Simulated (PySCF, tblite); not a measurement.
# C3H2O3: bond homolysis, part 2 of 2

tblite 0.8.0 and PySCF 2.14.0. Atoms count from 0.

## Step 14: Single point (C₃H₂O₃): PBE0-D3(BJ)/STO-3G

Geometry: PBE0-D3(BJ)/def2-SVP.

What the job is given:

```
{"job": {"kind": "sp", "xc": "PBE0", "basis": "STO-3G", "d3": "d3bj", "grid": 2}, "charge": 0, "multiplicity": 1}
O      2.457397     0.054417     0.390604
C      1.287774     0.029733     0.210941
O      0.541584     1.009051    -0.368211
C     -0.759851     0.591313    -0.386599
C     -0.819581    -0.620535     0.169094
O      0.443318    -0.983130     0.545645
H     -1.502631     1.254677    -0.817664
H     -1.628931    -1.317385     0.361451
```

Standard output:

```text
coarse grid: 7760 points
cycle   1  E = -336.1302251160  dE =  1.828e+00  |g| = 8.386e-01  |ddm| = 4.342e+00
cycle   2  E = -335.6756818588  dE =  4.545e-01  |g| = 1.632e+00  |ddm| = 2.767e+00
cycle   3  E = -336.3177086065  dE = -6.420e-01  |g| = 3.497e-01  |ddm| = 2.026e+00
cycle   4  E = -336.3525157921  dE = -3.481e-02  |g| = 7.380e-02  |ddm| = 5.223e-01
cycle   5  E = -336.3539935447  dE = -1.478e-03  |g| = 1.163e-02  |ddm| = 8.552e-02
cycle   6  E = -336.3540441556  dE = -5.061e-05  |g| = 1.344e-03  |ddm| = 1.959e-02
cycle   7  E = -336.3540446807  dE = -5.251e-07  |g| = 1.698e-04  |ddm| = 1.939e-03
final grid: 77992 points
cycle   8  E = -336.3087112765  dE =  7.207e-07  |g| = 7.943e-03  |ddm| = 1.955e-02
cycle   9  E = -336.3087004391  dE =  1.084e-05  |g| = 1.010e-02  |ddm| = 2.065e-02
cycle  10  E = -336.3087277741  dE = -2.733e-05  |g| = 2.003e-03  |ddm| = 1.287e-02
cycle  11  E = -336.3087289456  dE = -1.172e-06  |g| = 8.371e-05  |ddm| = 2.591e-03
cycle  12  E = -336.3087289476  dE = -1.965e-09  |g| = 1.883e-05  |ddm| = 1.029e-04
converged SCF energy = -336.3087289476
```

Run time: 0.77 s. Hardware: 1 thread of Intel Xeon Platinum 8488C, shared host.

The run ended normally, but its values are not to be used for the molecule: the basis STO-3G is minimal.

## Step 15: Single point (C3HO3 radical): PBE0-D3(BJ)/STO-3G

Geometry: PBE0-D3(BJ)/def2-SVP.

What the job is given:

```
{"job": {"kind": "sp", "xc": "PBE0", "basis": "STO-3G", "d3": "d3bj", "grid": 2}, "charge": 0, "multiplicity": 2}
O      2.454237     0.054574     0.419069
C      1.290089     0.016477     0.225182
O      0.548804     1.010334    -0.399386
C     -0.714942     0.582081    -0.418555
C     -0.838467    -0.614401     0.146788
O      0.438510    -0.972104     0.558833
H     -1.652649    -1.303662     0.337623
```

Standard output:

```text
coarse grid: 7136 points
cycle   1  E = -335.4284008955  dE =  1.875e+00  |g| = 5.938e-01  |ddm| = 3.050e+00
cycle   2  E = -334.5397983647  dE =  8.886e-01  |g| = 1.378e+00  |ddm| = 2.226e+00
cycle   3  E = -335.5692952856  dE = -1.029e+00  |g| = 3.513e-01  |ddm| = 1.926e+00
cycle   4  E = -335.6533103461  dE = -8.402e-02  |g| = 4.122e-02  |ddm| = 5.423e-01
cycle   5  E = -335.6540597057  dE = -7.494e-04  |g| = 2.851e-02  |ddm| = 8.993e-02
cycle   6  E = -335.6547192061  dE = -6.595e-04  |g| = 6.916e-03  |ddm| = 5.221e-02
cycle   7  E = -335.6548010789  dE = -8.187e-05  |g| = 6.031e-03  |ddm| = 2.433e-02
cycle   8  E = -335.6548558355  dE = -5.476e-05  |g| = 2.401e-03  |ddm| = 1.799e-02
cycle   9  E = -335.6548730162  dE = -1.718e-05  |g| = 1.603e-03  |ddm| = 1.250e-02
cycle  10  E = -335.6548788349  dE = -5.819e-06  |g| = 4.883e-04  |ddm| = 8.185e-03
final grid: 72624 points
cycle  11  E = -335.6100486412  dE =  1.241e-06  |g| = 5.951e-03  |ddm| = 1.457e-02
cycle  12  E = -335.6100254570  dE =  2.318e-05  |g| = 8.705e-03  |ddm| = 1.775e-02
cycle  13  E = -335.6100673247  dE = -4.187e-05  |g| = 1.947e-03  |ddm| = 1.214e-02
cycle  14  E = -335.6100696587  dE = -2.334e-06  |g| = 1.999e-04  |ddm| = 2.610e-03
cycle  15  E = -335.6100698221  dE = -1.634e-07  |g| = 1.377e-04  |ddm| = 1.172e-03
cycle  16  E = -335.6100698804  dE = -5.834e-08  |g| = 7.351e-05  |ddm| = 7.935e-04
cycle  17  E = -335.6100698916  dE = -1.124e-08  |g| = 4.483e-05  |ddm| = 3.947e-04
cycle  18  E = -335.6100698940  dE = -2.324e-09  |g| = 1.337e-05  |ddm| = 1.369e-04
converged SCF energy = -335.6100698940
```

Run time: 1.5 s. Hardware: 1 thread of Intel Xeon Platinum 8488C, shared host.

It converged, yet the result is unsound: the basis STO-3G is minimal.

## Step 16: Single point (H radical): PBE0-D3(BJ)/STO-3G

Geometry: atom.

What the job is given:

```
{"job": {"kind": "sp", "xc": "PBE0", "basis": "STO-3G", "d3": "d3bj", "grid": 2}, "charge": 0, "multiplicity": 2}
H      0.000000     0.000000     0.000000
```

Standard output:

```text
coarse grid: 624 points
cycle   1  E = -0.4666419498  dE = -8.890e-02  |g| = 0.000e+00  |ddm| = 7.072e-01
cycle   2  E = -0.4666419498  dE =  0.000e+00  |g| = 0.000e+00  |ddm| = 0.000e+00
final grid: 5376 points
cycle   3  E = -0.4666195035  dE =  0.000e+00  |g| = 0.000e+00  |ddm| = 0.000e+00
converged SCF energy = -0.4666195035
```

Run time: 0.03 s. Hardware: 1 thread of Intel Xeon Platinum 8488C, shared host.

It converged, yet the result is unsound: the basis STO-3G is minimal.

## Step 17: Bond homolysis: PBE0-D3(BJ)/STO-3G

This step combines the energies above: geometries from PBE0-D3(BJ)/def2-SVP, zero-point and thermal terms from PBE0-D3(BJ)/def2-SVP.

What the job is given:

```
{"job": {"kind": "bd", "cap": 8, "geom": {"xc": "PBE0", "basis": "def2-SVP", "d3": "d3bj", "grid": 1}, "hess": 1, "level": {"xc": "PBE0", "basis": "STO-3G", "d3": "d3bj"}}, "charge": 0, "multiplicity": 1}
O      2.457397     0.054417     0.390604
C      1.287774     0.029733     0.210941
O      0.541584     1.009051    -0.368211
C     -0.759851     0.591313    -0.386599
C     -0.819581    -0.620535     0.169094
O      0.443318    -0.983130     0.545645
H     -1.502631     1.254677    -0.817664
H     -1.628931    -1.317385     0.361451
```

Output (the driver's rows laid out field by field):

```text
homolysis bond by bond, PBE0-D3(BJ)/STO-3G // PBE0-D3(BJ)/def2-SVP

row 1
  atoms                   3 6
  elements                C H
  length                  1.0852
  fragments               formula C3HO3, charge 0, multiplicity 2, smiles O=c1o[c]co1, kept yes, pieces 1, point_group Cs; formula H, charge 0, multiplicity 2, smiles [H], kept yes, pieces 1
  electronic              609.22
  zero_kelvin             575.42
  enthalpy                581.59
  free_energy             544.15
```

It took 2.5 s on 1 thread of Intel Xeon Platinum 8488C, shared host.

Diagnosis: the input is at fault (the basis is minimal or nearly so), so its values are no properties of the molecule.

## Step 18: Results

What follows sums up all 2 parts.

| quantity | value |
| --- | --- |
| strongest single infrared mode (GFN2-xTB) | 1867 cm⁻¹, 789 km/mol |
| zero-point energy (GFN2-xTB) | 30.7 kcal/mol |
| point group | C2v |
| rotational constants (main isotopes) | 9.50, 4.22, 2.92 GHz |
| bond enthalpy (ΔH), C3–H6 (PBE0-D3(BJ)/def2-TZVP) | 497.8 kJ/mol |
| runs | 0 failed, 4 ended on unsound input |

**Reading.** No mode is imaginary among the 18: a minimum at this level. The strongest single mode, at 1867 cm⁻¹, moves mainly C1 and O0. GFN2-xTB is a fitted tight-binding method: band positions and strengths are rough. Its intensities can rank the bands wrongly. Over 5 steps the energy fell by 0.017 eV; of the close pairs, C3–H6 changed most, 1.069 to 1.085 Å (PBE0/def2-SVP). The bond enthalpy (ΔH) at C3–H6 is 497.8 kJ/mol at PBE0-D3(BJ)/def2-TZVP; zero-point and thermal terms move it by -27.7 kJ/mol from the electronic value.
